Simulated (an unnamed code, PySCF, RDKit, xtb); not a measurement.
# C2H5BLi−: from the formula to a structure, part 2 of 2

Only the formula C2H5BLi− is given (charge -1). Aim: find the structure of lowest free energy at 600 K, then its properties.

xtb, the unnamed code and PySCF; isolated molecules. Earlier steps stand in the parts before.

## 9. The final energy

Each finalist gets a single point at CCSD(T)/def2-SVPD + MP2/def2-TZVPPD - MP2/def2-SVPD.

c465, CCSD(T)/def2-SVPD:

File input.yaml:

```yaml
basis:
  gaussian: {orbitals: def2-SVPD}
crystal:
  periodic: [false, false, false]
  atoms:
    - {symbol: C, position_ang: [-0.474969, 1.785865, 1.162351]}
    - {symbol: C, position_ang: [-0.834671, 0.777938, 0.553506]}
    - {symbol: B, position_ang: [-1.074986, -0.496039, -0.339750]}
    - {symbol: Li, position_ang: [1.045550, 0.794129, -0.519386]}
    - {symbol: H, position_ang: [2.604921, 1.343659, -0.972372]}
    - {symbol: H, position_ang: [-0.069328, -0.665520, -1.068077]}
    - {symbol: H, position_ang: [-2.043907, -0.342361, -1.082324]}
    - {symbol: H, position_ang: [-0.210773, 2.663371, 1.720755]}
    - {symbol: H, position_ang: [-1.202276, -1.505974, 0.351439]}
total_charge: -1
correlation: {method: ccsd_t, frozen_orbitals: {H: 0, Li: 0, B: 1, C: 1}}
```

Run with:

```sh
$ dft run input.yaml --threads 2 --pin off --max-ram 4350MiB --events-out events.jsonl --progress --plain --runs-dir runs
```

Output, shortened:

```text
Warning: RAYON_NUM_THREADS=2 ignored (pool sized by the plan → 2); use --threads N
Functional definition: HF
  name "HF"
[...]
1169 factors; integrals over basis functions are off by at most 8.5e-4 eV
[...]
mean field -3011.09680124 eV, -110.6557664508 hartree, gradient 2.2e-6 eV, S^2 0.000000; 0 other end points of the search recorded, 0 dependent functions left out
3 core orbitals not correlated: weight in the atoms' cores, before any rotation towards them, 1.000 or more for the frozen orbitals, at most 0.000 for the correlated occupied ones
reference -3011.09680124 eV, -110.6557664508 hartree; 10, 10 occupied and 99, 99 virtual orbitals, 1169 factors
second order -11.45410627 eV of doubles, -0.00000000 eV of singles
cycle   1  -11.99938928 eV  change   -5.5e-1 eV  update   9.4e-2
[...]
cycle  10  -12.52540751 eV  change    1.3e-5 eV  update   7.6e-6
perturbative correction -0.51144183 eV, -0.0187951404 hartree
Total energy: -3024.13365058 eV, -111.1348618273 hartree
```

Wall time 6 s (2 threads of Intel Xeon 6975P-C (Granite Rapids), shared host); peak memory 0.67 GiB.

## 10. c465 at MP2/def2-TZVPPD

input.yaml, as its differences from that of step 9:

```diff
@@ -1,3 +1 @@
-basis:
-  gaussian: {orbitals: def2-SVPD}
 crystal:
@@ -14,3 +12,8 @@
     - {symbol: H, position_ang: [-1.202276, -1.505974, 0.351439]}
+basis:
+  gaussian:
+    orbitals: def2-TZVPPD.json
 total_charge: -1
-correlation: {method: ccsd_t, frozen_orbitals: {H: 0, Li: 0, B: 1, C: 1}}
+correlation:
+  method: mp2
+  frozen_orbitals: {H: 0, Li: 0, B: 1, C: 1}
```

The basis set def2-TZVPPD is read from a file made from the Basis Set Exchange's data (not shown).

Run with:

```sh
$ dft run input.yaml --threads 2 --pin off --max-ram 4350MiB --events-out events.jsonl --progress --plain --runs-dir runs
```

Output, shortened:

```text
Warning: RAYON_NUM_THREADS=2 ignored (pool sized by the plan → 2); use --threads N
Functional definition: HF
  name "HF"
[...]
1293 factors; integrals over basis functions are off by at most 1.1e-3 eV
[...]
mean field -3014.34169251 eV, -110.7750140055 hartree, gradient 3.5e-6 eV, S^2 0.000000; 0 other end points of the search recorded, 0 dependent functions left out
3 core orbitals not correlated: weight in the atoms' cores, before any rotation towards them, 1.000 or more for the frozen orbitals, at most 0.000 for the correlated occupied ones
reference -3014.34169251 eV, -110.7750140055 hartree; 10, 10 occupied and 205, 205 virtual orbitals, 1293 factors
second order -14.02360219 eV of doubles, -0.00000000 eV of singles
Total energy: -3028.36529470 eV, -111.2903718805 hartree
```

Wall time 4.8 s (2 threads of Intel Xeon 6975P-C (Granite Rapids), shared host).

## 11. c863 at CCSD(T)/def2-SVPD

File input.yaml:

```yaml
crystal:
  periodic: [false, false, false]
  atoms:
    - symbol: C
      position_ang: [0.223786, -1.411826, 1.172047]
    - symbol: C
      position_ang: [0.589765, -0.267545, 0.913252]
    - symbol: B
      position_ang: [1.004976, 1.164828, 0.398045]
    - symbol: Li
      position_ang: [0.188565, 0.006598, -1.315577]
    - symbol: H
      position_ang: [1.837350, 1.020785, -0.514795]
    - symbol: H
      position_ang: [0.001795, 1.699579, -0.106663]
    - symbol: H
      position_ang: [1.466853, 1.892182, 1.267850]
    - symbol: H
      position_ang: [-0.089388, -2.407361, 1.420456]
    - symbol: H
      position_ang: [-0.359883, -0.537450, -2.849373]
basis:
  gaussian: {orbitals: def2-SVPD}
total_charge: -1
correlation: {method: ccsd_t, frozen_orbitals: {H: 0, Li: 0, B: 1, C: 1}}
```

Run with:

```sh
$ dft run input.yaml --threads 2 --pin off --max-ram 4350MiB --events-out events.jsonl --progress --plain --runs-dir runs
```

Output, shortened:

```text
Warning: RAYON_NUM_THREADS=2 ignored (pool sized by the plan → 2); use --threads N
Functional definition: HF
  name "HF"
[...]
1169 factors; integrals over basis functions are off by at most 9.5e-4 eV
[...]
mean field -3011.07475281 eV, -110.6549561860 hartree, gradient 1.6e-6 eV, S^2 0.000000; 0 other end points of the search recorded, 0 dependent functions left out
3 core orbitals not correlated: weight in the atoms' cores, before any rotation towards them, 1.000 or more for the frozen orbitals, at most 0.000 for the correlated occupied ones
reference -3011.07475281 eV, -110.6549561860 hartree; 10, 10 occupied and 99, 99 virtual orbitals, 1169 factors
second order -11.48690016 eV of doubles, -0.00000000 eV of singles
cycle   1  -12.02668433 eV  change   -5.4e-1 eV  update   9.4e-2
[...]
cycle  10  -12.55429571 eV  change    1.4e-5 eV  update   7.9e-6
perturbative correction -0.51195155 eV, -0.0188138724 hartree
Total energy: -3024.14100007 eV, -111.1351319163 hartree
```

It took 7.2 s on 2 threads of Intel Xeon 6975P-C (Granite Rapids), shared host; peak memory 0.67 GiB.

## 12. Free energies and the winner

Energies in kcal/mol from c465; G adds the thermal terms to the CCSD(T)/def2-SVPD + MP2/def2-TZVPPD - MP2/def2-SVPD energy.

| label | SMILES | spin | r2SCAN-D4/def2-SVPD, relaxed | HF/def2-SVPD | MP2/def2-SVPD | CCSD(T)/def2-SVPD + MP2/def2-TZVPPD - MP2/def2-SVPD | G | share at equilibrium | T1 |
| --- | --- | --- | --- | --- | --- | --- | --- | --- | --- |
| c465 | [H]1[BH2][C]2[CH][LiH]12 ‡ | singlet | 0.0 | 0.0 | 0.0 | 0.0 | 0.0 | 50.1 % | 0.012 |
| c863 | [CH][C]1[LiH]23[H][BH]12[H]3 ‡ | singlet | 0.6 | 0.5 | -0.2 | 0.4 | 0.0 | 49.4 % | 0.012 |
| c012a | [BH2][C]1[LiH][CH2]1 ‡ | singlet | 2.0 | 3.8 | 7.5 | 5.6 | 5.5 | 0.5 % | 0.015 |

‡ marks the bonded skeleton alone, with all bonds drawn single: no Lewis structure was assigned that passes a check against the bond lengths.

Lowest found: c465, `[H]1[BH2][C]2[CH][LiH]12` ‡, a singlet of point group Cs. Bond lengths: C1–C2 1.231 Å, C2–B3 1.574 Å, C2–Li4 2.165 Å, Li4–H5 1.714 Å, B3–H6 1.253 Å, B3–H7 1.230 Å, C1–H8 1.073 Å, B3–H9 1.230 Å. Some angles: C1–C2–B3 171.0°, C1–C2–Li4 89.2°, B3–C2–Li4 81.8°, C2–C1–H8 177.0°, C2–B3–H6 108.5°, C2–B3–H7 111.2°, C2–B3–H9 111.2°, C2–Li4–H5 157.4°, H6–B3–H7 107.3°, H6–B3–H9 107.4°.

```xyz
9

C    -0.4750    1.7859    1.1624
C    -0.8347    0.7779    0.5535
B    -1.0750   -0.4960   -0.3397
Li    1.0455    0.7941   -0.5194
H     2.6049    1.3437   -0.9724
H    -0.0693   -0.6655   -1.0681
H    -2.0439   -0.3424   -1.0823
H    -0.2108    2.6634    1.7208
H    -1.2023   -1.5060    0.3514
```

‡ marks the bonded skeleton alone, with all bonds drawn single: no Lewis structure was assigned that passes a check against the bond lengths.

## 13. Density, orbitals and dipole (PBE0/def2-TZVPD)

File input.yaml:

```yaml
crystal:
  periodic: [false, false, false]
  atoms:
    - {symbol: C, position_ang: [-0.474969, 1.785865, 1.162351]}
    - {symbol: C, position_ang: [-0.834671, 0.777938, 0.553506]}
    - {symbol: B, position_ang: [-1.074986, -0.496039, -0.339750]}
    - {symbol: Li, position_ang: [1.045550, 0.794129, -0.519386]}
    - {symbol: H, position_ang: [2.604921, 1.343659, -0.972372]}
    - {symbol: H, position_ang: [-0.069328, -0.665520, -1.068077]}
    - {symbol: H, position_ang: [-2.043907, -0.342361, -1.082324]}
    - {symbol: H, position_ang: [-0.210773, 2.663371, 1.720755]}
    - {symbol: H, position_ang: [-1.202276, -1.505974, 0.351439]}
basis:
  gaussian:
    orbitals: def2-TZVPD
total_charge: -1
hamiltonian:
  xc: pbe0
output:
  forces: true
  orbitals: {seedname: orbitals}
```

Run with:

```sh
$ dft run input.yaml --threads 2 --pin off --max-ram 4350MiB --events-out events.jsonl --progress --plain --runs-dir runs
```

Output, shortened:

```text
Warning: RAYON_NUM_THREADS=2 ignored (pool sized by the plan → 2); use --threads N
Functional definition: PBE0
  name "PBE0"
[...]
933 factors; their error is unknown
[...]
mean field -3032.67793783 eV, -111.4488585925 hartree, gradient 3.0e-5 eV, S^2 0.000000; 0 other end points of the search recorded, 0 dependent functions left out
[...]
reference -3032.67799128 eV, -111.4488605565 hartree; 13, 13 occupied and 160, 160 virtual orbitals, 933 factors
[...]
Atom 4 at     2.604921     1.343659    -0.972372 Å, force    -0.031839    -0.012758     0.007579 eV/Å
Atom 5 at    -0.069328    -0.665520    -1.068077 Å, force    -0.120068     0.039754     0.103544 eV/Å
Atom 6 at    -2.043907    -0.342361    -1.082324 Å, force     0.160817    -0.006774     0.136152 eV/Å
Atom 7 at    -0.210773     2.663371     1.720755 Å, force    -0.072963    -0.267527    -0.174509 eV/Å
Atom 8 at    -1.202276    -1.505974     0.351439 Å, force     0.021898     0.184487    -0.099569 eV/Å
Dipole moment:    -1.094696     0.243709     0.828105 e Å
```

It took 2.1 s on 2 threads of Intel Xeon 6975P-C (Granite Rapids), shared host.

## 14. Frequencies after a tight-binding relaxation (GFN2-xTB)

File start.xyz:

```xyz
9
c465
C     -0.474969     1.785865     1.162351
C     -0.834671     0.777938     0.553506
B     -1.074986    -0.496039    -0.339750
Li     1.045550     0.794129    -0.519386
H      2.604921     1.343659    -0.972372
H     -0.069328    -0.665520    -1.068077
H     -2.043907    -0.342361    -1.082324
H     -0.210773     2.663371     1.720755
H     -1.202276    -1.505974     0.351439
```

Run with:

```sh
$ xtb start.xyz --gfn 2 --ohess tight --chrg -1
```

Output, shortened:

```text
[...]
         ::                     SUMMARY                     ::
         :::::::::::::::::::::::::::::::::::::::::::::::::::::
         :: total energy              -8.508520680233 Eh    ::
         :: gradient norm              0.000113194567 Eh/a0 ::
         :: HOMO-LUMO gap              6.174123703564 eV    ::
         ::.................................................::
         :: SCC energy                -8.677993173718 Eh    ::
         :: -> isotropic ES            0.153466196622 Eh    ::
         :: -> anisotropic ES          0.013523679196 Eh    ::
         :: -> anisotropic XC          0.001355644294 Eh    ::
         :: -> dispersion             -0.006515146243 Eh    ::
         :: repulsion energy           0.169472493485 Eh    ::
         :: add. restraining           0.000000000000 Eh    ::
         :: total charge              -1.000000000000 e     ::
         :::::::::::::::::::::::::::::::::::::::::::::::::::::
[...]
          | TOTAL ENERGY               -8.508520680230 Eh   |
          | TOTAL ENTHALPY             -8.450574625120 Eh   |
          | TOTAL FREE ENERGY          -8.486318393550 Eh   |
          | GRADIENT NORM               0.000113174352 Eh/α |
[...]
```

## 15. Electronic excitations (TD-B3LYP/def2-SVPD)

An in-house driver calls PySCF's response routines at TD-B3LYP/def2-SVPD; it has no typed input.

Output:

```text
coarse grid: 7432 points
cycle   1  E = -111.4108320252  dE = -1.973e-02  |g| = 4.653e-01  |ddm| = 7.439e+00
cycle   2  E = -111.3461252305  dE =  6.471e-02  |g| = 6.832e-01  |ddm| = 2.601e+00
cycle   3  E = -111.4877350154  dE = -1.416e-01  |g| = 2.304e-01  |ddm| = 1.637e+00
cycle   4  E = -111.5018292085  dE = -1.409e-02  |g| = 2.273e-02  |ddm| = 3.027e-01
cycle   5  E = -111.5019572063  dE = -1.280e-04  |g| = 9.611e-03  |ddm| = 7.929e-02
cycle   6  E = -111.5019942169  dE = -3.701e-05  |g| = 1.848e-03  |ddm| = 2.421e-02
cycle   7  E = -111.5019952329  dE = -1.016e-06  |g| = 3.285e-04  |ddm| = 5.229e-03
final grid: 71336 points
cycle   8  E = -111.5197135084  dE = -5.799e-05  |g| = 4.525e-03  |ddm| = 1.571e-01
cycle   9  E = -111.5197011730  dE =  1.234e-05  |g| = 8.400e-03  |ddm| = 2.257e-02
cycle  10  E = -111.5197191736  dE = -1.800e-05  |g| = 1.608e-03  |ddm| = 1.192e-02
cycle  11  E = -111.5197199222  dE = -7.486e-07  |g| = 2.729e-04  |ddm| = 2.891e-03
cycle  12  E = -111.5197199446  dE = -2.243e-08  |g| = 7.738e-05  |ddm| = 7.056e-04
cycle  13  E = -111.5197199468  dE = -2.156e-09  |g| = 1.626e-05  |ddm| = 1.804e-04
cycle  14  E = -111.5197199469  dE = -1.191e-10  |g| = 2.604e-06  |ddm| = 5.303e-05
converged SCF energy = -111.5197199469

Static polarisability (au): isotropic 81.831, principal 70.542 77.663 97.289

Singlet excitations
state   eV       nm        f      main configurations
  1   3.8530    321.8   0.02760   H->L 0.90
  2   3.9960    310.3   0.13579   H->L+1 1.00
  3   4.0882    303.3   0.10541   H->L+2 0.91
  4   4.6235    268.2   0.18430   H->L+4 0.67, H->L+3 0.31
  5   4.7878    259.0   0.00357   H->L+3 0.62, H->L+4 0.31
  6   4.9345    251.3   0.00581   H->L+5 1.00
  7   5.4196    228.8   0.04407   H->L+6 0.96
  8   5.5904    221.8   0.00693   H->L+7 0.97

Triplet excitations (Tamm-Dancoff, eV): 3.4718 3.8043 3.9049
```

The roots found:

| excited state | energy (eV) | strength |
| --- | --- | --- |
| 1 | 3.853 | 0.0276 |
| 2 | 3.996 | 0.1358 |
| 3 | 4.088 | 0.1054 |
| 4 | 4.623 | 0.1843 |
| 5 | 4.788 | 0.0036 |
| 6 | 4.934 | 0.0058 |
| 7 | 5.420 | 0.0441 |
| 8 | 5.590 | 0.0069 |

## 16. NMR shieldings (GIAO PBE0/pcSseg-1)

An in-house driver calls PySCF's response routines at GIAO PBE0/pcSseg-1; it has no typed input.

Output:

```text
coarse grid: 7432 points
cycle   1  E = -111.2998856280  dE =  5.349e-03  |g| = 4.496e-01  |ddm| = 2.347e+00
cycle   2  E = -111.2705135307  dE =  2.937e-02  |g| = 5.930e-01  |ddm| = 1.241e+00
cycle   3  E = -111.3685687305  dE = -9.806e-02  |g| = 2.126e-01  |ddm| = 6.788e-01
cycle   4  E = -111.3800593828  dE = -1.149e-02  |g| = 2.035e-02  |ddm| = 1.587e-01
cycle   5  E = -111.3801763609  dE = -1.170e-04  |g| = 6.507e-03  |ddm| = 3.646e-02
cycle   6  E = -111.3801926496  dE = -1.629e-05  |g| = 1.684e-03  |ddm| = 1.028e-02
cycle   7  E = -111.3801934694  dE = -8.198e-07  |g| = 2.511e-04  |ddm| = 1.911e-03
final grid: 71336 points
cycle   8  E = -111.3936922581  dE = -4.758e-05  |g| = 4.846e-03  |ddm| = 3.051e-02
cycle   9  E = -111.3936813641  dE =  1.089e-05  |g| = 8.163e-03  |ddm| = 1.092e-02
cycle  10  E = -111.3936985774  dE = -1.721e-05  |g| = 1.727e-03  |ddm| = 6.545e-03
cycle  11  E = -111.3936993543  dE = -7.769e-07  |g| = 2.049e-04  |ddm| = 1.690e-03
cycle  12  E = -111.3936993669  dE = -1.256e-08  |g| = 6.002e-05  |ddm| = 2.742e-04
cycle  13  E = -111.3936993681  dE = -1.269e-09  |g| = 1.653e-05  |ddm| = 8.255e-05
cycle  14  E = -111.3936993683  dE = -1.106e-10  |g| = 3.953e-06  |ddm| = 2.466e-05
converged SCF energy = -111.3936993683

GIAO shielding tensors (ppm)
atom      isotropic    diamagn.    paramagn.     s11        s22        s33       span
  0 C       97.422     262.554    -165.132     20.011     29.181    243.074    223.064
  1 C       65.364     258.715    -193.351    -45.189    -36.911    278.190    323.379
  2 B      149.405     191.492     -42.087    144.438    144.987    158.791     14.353
  3 Li      90.106     103.292     -13.186     83.135     86.045    101.138     18.003
  4 H       26.471      27.474      -1.004     25.096     25.474     28.842      3.746
  5 H       31.310      30.964       0.345     29.206     30.544     34.178      4.972
  6 H       30.434      28.976       1.458     27.522     29.358     34.421      6.900
  7 H       29.609      33.429      -3.820     24.255     25.194     39.379     15.124
  8 H       30.437      29.428       1.009     27.522     29.357     34.431      6.909
```

Isotropic shieldings (absolute, not shifts):

| atoms | shielding (ppm) |
| --- | --- |
| C1 | 97.4 |
| C2 | 65.4 |
| B3 | 149.4 |
| Li4 | 90.1 |
| H5 | 26.47 |
| H6 | 31.31 |
| H7 | 30.43 |
| H8 | 29.61 |
| H9 | 30.44 |

## 17. One electron fewer at the same geometry (PBE0/def2-TZVPD)

input.yaml, as its differences from that of step 13:

```diff
@@ -13,9 +13,4 @@
 basis:
-  gaussian:
-    orbitals: def2-TZVPD
-total_charge: -1
-hamiltonian:
-  xc: pbe0
-output:
-  forces: true
-  orbitals: {seedname: orbitals}
+  gaussian: {orbitals: def2-TZVPD}
+magnetization: {spin_polarized: true, initial_magnetization: 1}
+hamiltonian: {xc: {name: PBE0}}
```

Run with:

```sh
$ dft run input.yaml --threads 2 --pin off --max-ram 4350MiB --events-out events.jsonl --progress --plain --runs-dir runs
```

Output, shortened:

```text
Warning: RAYON_NUM_THREADS=2 ignored (pool sized by the plan → 2); use --threads N
Functional definition: PBE0
  name "PBE0"
[...]
933 factors; their error is unknown
[...]
mean field -3029.21896074 eV, -111.3217435289 hartree, gradient 7.9e-5 eV, S^2 0.750121; 0 other end points of the search recorded, 0 dependent functions left out
reference -3029.21901537 eV, -111.3217455364 hartree; 13, 12 occupied and 160, 161 virtual orbitals, 933 factors
Total energy: -3029.21901537 eV, -111.3217455364 hartree
```

It took 3.6 s on 2 threads of Intel Xeon 6975P-C (Granite Rapids), shared host.

Difference from the parent: 3.46 eV.

## 18. The triplet at the same geometry (PBE0/def2-TZVPD)

File input.yaml:

```yaml
crystal:
  periodic: [false, false, false]
  atoms:
    - symbol: C
      position_ang: [-0.474969, 1.785865, 1.162351]
    - symbol: C
      position_ang: [-0.834671, 0.777938, 0.553506]
    - symbol: B
      position_ang: [-1.074986, -0.496039, -0.339750]
    - symbol: Li
      position_ang: [1.045550, 0.794129, -0.519386]
    - symbol: H
      position_ang: [2.604921, 1.343659, -0.972372]
    - symbol: H
      position_ang: [-0.069328, -0.665520, -1.068077]
    - symbol: H
      position_ang: [-2.043907, -0.342361, -1.082324]
    - symbol: H
      position_ang: [-0.210773, 2.663371, 1.720755]
    - symbol: H
      position_ang: [-1.202276, -1.505974, 0.351439]
basis:
  gaussian: {orbitals: def2-TZVPD}
total_charge: -1
magnetization: {spin_polarized: true, initial_magnetization: 2}
hamiltonian: {xc: pbe0}
```

Run with:

```sh
$ dft run input.yaml --threads 2 --pin off --max-ram 4350MiB --events-out events.jsonl --progress --plain --runs-dir runs
```

Output, shortened:

```text
Warning: RAYON_NUM_THREADS=2 ignored (pool sized by the plan → 2); use --threads N
Functional definition: PBE0
  name "PBE0"
[...]
933 factors; their error is unknown
[...]
mean field -3028.96733075 eV, -111.3124962972 hartree, gradient 6.0e-6 eV, S^2 2.000092; 9 other end points of the search recorded, 0 dependent functions left out
reference -3028.96738925 eV, -111.3124984471 hartree; 14, 12 occupied and 159, 161 virtual orbitals, 933 factors
Total energy: -3028.96738925 eV, -111.3124984471 hartree
```

It took 26 s on 2 threads of Intel Xeon 6975P-C (Granite Rapids), shared host; peak memory 0.56 GiB.

It lies 3.71 eV above the singlet.

## 19. Stability of the closed-shell solution (PBE0/def2-SVP)

File input.xyz:

```xyz
9
C2H5BLi
C     -0.474969     1.785865     1.162351
C     -0.834671     0.777938     0.553506
B     -1.074986    -0.496039    -0.339750
Li     1.045550     0.794129    -0.519386
H      2.604921     1.343659    -0.972372
H     -0.069328    -0.665520    -1.068077
H     -2.043907    -0.342361    -1.082324
H     -0.210773     2.663371     1.720755
H     -1.202276    -1.505974     0.351439
```

File job.py:

```python
from pyscf import gto, dft

mol = gto.Mole()
mol.atom = 'input.xyz'
mol.spin = 0
mol.basis = 'def2-svp'
mol.max_memory = 3100
mol.charge = -1
mol.verbose = 3
mol.build()

calc0 = dft.RKS(mol, xc='pbe0')
calc0 = calc0.density_fit(auxbasis='def2-universal-jkfit')
calc0.max_cycle = 100
calc0.grids.level = 3
calc0.kernel()
if not calc0.converged:
    calc0 = calc0.newton().run(calc0.mo_coeff, calc0.mo_occ)

etot = calc0.e_tot
print(f'total energy: {etot:.8f} hartree')
mo_i, mo_e, stable_i, stable_e = calc0.stability(internal=True, external=True, return_status=True)
print('stable: internal', stable_i, 'external', stable_e)
```

Run with:

```sh
$ OMP_NUM_THREADS=2 python job.py
```

Output:

```text
converged SCF energy = -111.32518120038
total energy: -111.32518120 hartree
<class 'pyscf.df.df_jk.DFRKS'> wavefunction is stable in the internal stability analysis
<class 'pyscf.df.df_jk.DFRKS'> wavefunction is stable in the real -> complex stability analysis
<class 'pyscf.df.df_jk.DFRKS'> wavefunction is stable in the RHF/RKS -> UHF/UKS stability analysis
stable: internal True external True
```

## 20. What came out

What follows sums up all 2 parts.

| quantity | value |
| --- | --- |
| lowest structure found | [H]1[BH2][C]2[CH][LiH]12 ‡, singlet, Cs |
| next finalist | [CH][C]1[LiH]23[H][BH]12[H]3 ‡, singlet, 0.0 kcal/mol higher in G |
| share at equilibrium, among the finalists | 50.1 % |
| funnel | 109 starts, 70 minima at GFN2-xTB, 10 screening runs, 6 relaxed, 3 ranked |
| harmonic wavenumbers, lowest and highest (r2SCAN-D4/def2-SVPD) | 124 and 3447 cm⁻¹ |
| rotational constants, same geometry | 0.4128, 0.2648, 0.168 cm⁻¹ |
| HOMO energy (PBE0/def2-TZVPD) | -1.26 eV |
| LUMO energy (PBE0/def2-TZVPD) | 3.32 eV |
| HOMO–LUMO gap (to an unbound level, set by the basis) (PBE0/def2-TZVPD) | 4.58 eV |
| lowest excitation (TD-B3LYP/def2-SVPD) | 3.85 eV (f = 0.028) |
| strongest of the states computed, same level | 4.62 eV (f = 0.184) |
| lowest triplet excitation, same level, Tamm-Dancoff | 3.47 eV |
| vertical detachment energy | 3.46 eV |
| vertical triplet less singlet | +3.71 eV |

**Reading.** The search ends on `[H]1[BH2][C]2[CH][LiH]12` ‡. It came from a random start; the drawn patterns missed it. The next finalist is drawn with the same bonds, or is the same ion pair with the metal elsewhere. At 0.0 kcal/mol the two aren't resolved. r2SCAN-D4/def2-SVPD, relaxed and HF/def2-SVPD already put its bonding pattern lowest among the structures in one piece; MP2/def2-SVPD favours the singlet [CH][C]1[LiH]23[H][BH]12[H]3 ‡. In an anion, excitations above the detachment energy lie in the continuum and hang on the basis, so they needn't be bound states. The search is not exhaustive (a finite list of starts, one conformer a finalist), so a lower isomer can't be ruled out. Patterns outside the rules of the enumeration were met only by chance.

‡ marks the bonded skeleton alone, with all bonds drawn single: no Lewis structure was assigned that passes a check against the bond lengths.
